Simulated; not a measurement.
# CBr2ClF: ladder of methods at one geometry in Python

How do the methods compare on CBr2ClF, in result and in cost? The task is a ladder of methods at one geometry, for CBr2ClF.

All numbers are computed with the Python package of the program. The levels of theory stand in the script.

### Step 1. The structure

Bond lengths: F1–C2 1.427 Å, C2–Cl3 1.778 Å, C2–Br4 1.908 Å, C2–Br5 1.948 Å. Angles: F1–C2–Cl3 109.7°, F1–C2–Br4 107.3°, F1–C2–Br5 109.3°, Cl3–C2–Br4 110.1°, Cl3–C2–Br5 109.4°, Br4–C2–Br5 110.9°.

No structure file is read: the coordinates are typed or built in the script.

### Step 2. The script

methods.py

```python
from pathlib import Path
import warnings

import dft as az
import numpy as np

warnings.simplefilter("ignore", az.DeckWarning)

geometry = (
    az.Crystal.molecule()
    .atom("F", (1.2865, -0.7644, 0.2575))
    .atom("C", (0.0656, -0.0613, 0.0299))
    .atom("Cl", (-0.9777, -0.1942, 1.4635))
    .atom("Br", (-0.7821, -0.8688, -1.4772))
    .atom("Br", (0.4576, 1.815, -0.3152))
)

model = geometry.calculation().basis(gaussian="def2-SVP")

print("functional    E (Ha)        dipole (D)   HOMO (eV)  LUMO (eV)")
for name in ["lc_wpbe", "hse06", "pbe", "pbe0", "r2scan", "b3lyp"]:
    report = model.functional(name).forces().orbitals().run(threads=1, backend="cpu", runs_dir="runs").report
    lines = Path(report["orbitals_path"]).read_text().splitlines()
    field_of = lambda key: [line.split("=")[1].strip() for line in lines if line.startswith(key)]
    orbitals = [(27.211386 * float(e), s, float(n)) for e, s, n in zip(field_of("Ene="), field_of("Spin="), field_of("Occup="))]
    homo = max(e for e, _, n in orbitals if n > 0.5)
    lumo = min(e for e, _, n in orbitals if n < 0.5)
    dipole = 4.803205 * np.linalg.norm(report["charge_distribution"]["dipole_moment_e_ang"])
    print(f"{name:10s} {report['free_energy_ev'] / 27.211386246:14.6f} {dipole:9.3f} {homo:11.3f} {lumo:10.3f}")
```

### Step 3. The run

The run is started by

```sh
python methods.py
```

Output:

```text
functional    E (Ha)        dipole (D)   HOMO (eV)  LUMO (eV)
lc_wpbe      -5744.630106     0.904     -11.227      0.640
hse06        -5744.664278     0.904      -8.036     -2.185
pbe          -5744.462105     0.760      -6.997     -2.681
pbe0         -5744.668072     0.907      -8.436     -1.798
r2scan       -5745.448255     0.818      -7.463     -2.736
b3lyp        -5745.612977     0.900      -8.065     -1.932
```

Run time: 38 s. Hardware: 1 thread of Arm Neoverse V1, shared host; peak memory 0.36 GiB.

Lines on the test bed's own set-up are left out of the output.

### Step 4. The engine's runs

One row for each of the 6 runs:

```
run  functional   energy (eV)  SCF cycles  CPU time (s)
  1     lc_wpbe  -156319.3487          17           5.2
  2       hse06  -156320.2785          17             7
  3         pbe  -156314.7771          16           3.4
  4        pbe0  -156320.3818          17           6.2
  5      r2scan  -156341.6116          17           9.9
  6       b3lyp  -156346.0939          17           5.9
```

Totals hang on method, basis and potentials, so only like runs compare.

The fields below are those of run 1.

### Step 5. Pictures from the orbitals

Orbitals, density, ELF and potential are computed afterwards from the orbital file.

Frontier orbitals at LC-ωPBE/def2-SVP, with the share of their density that lies nearest to each atom:

```
orbital  energy (eV)                            lies on
   HOMO       -11.23  Br4, Br5 about 45 % each; Cl3 9 %
   LUMO         0.64        Br5 37 %; C2 28 %; Br4 24 %
```

ELF in a plane through or near 3 of the atoms.

Ten even steps from '0' (0.00) to '9' (0.91):
```
0000000000000000000000000000
0000000000000000000000000000
0000000001100000000000000000
0000001234542000023321000000
0000012468875100277653100000
0000125789997201599986310000
0001357532487202798877520000
0002576255546213633425641000
0013798445456434637734772100
0013799964477656743248984100
0001577764235665347899873100
0000222100146775201356651000
0000000003785347730001210000
0000000047984574984000000000
0000000258995327986200000000
0000000136789889875200000000
0000000012455555542000000000
0000000000112222100000000000
0000000000000000000000000000
0000000000000000000000000000
```
The map spans 8.6 Å across and 8.5 Å up, centred on the molecule. Atoms in the plane (x, y in Å): Cl3 (-0.1, -1.7), Br4 (-1.5, 1.0), Br5 (1.7, 0.8).

On the surface of density 0.002 e/bohr³ the electrostatic potential runs from -0.48 V near F1 to 1.36 V near Br5.

### Step 6. What came out

| quantity | value |
| --- | --- |
| runs compared | 6 |
| HOMO-LUMO gap of the mean field (LC-ωPBE/def2-SVP) | 11.87 eV |

What this shows: All 6 runs converged (16 to 17 cycles). Reading the output:
- The geometry is a force-field or estimated start, not a minimum of this method, and the basis set is short of its limit. A lower total doesn't mark the better method: functionals have no common bound, and MP2 and coupled cluster aren't variational.
- b3lyp holds the VWN-RPA fit, as in Gaussian; the form of ORCA and Turbomole is b3lyp5.
- Levels such as HOMO and LUMO are orbital energies: with these approximate functionals they aren't the ionisation energy and electron affinity, and their gap isn't the fundamental gap.
- hse06 follows the composition of plane-wave codes, whose totals differ by tens of mHa, up to about 0.1 Ha, from the form usual in Gaussian-basis programs (wpbeh).
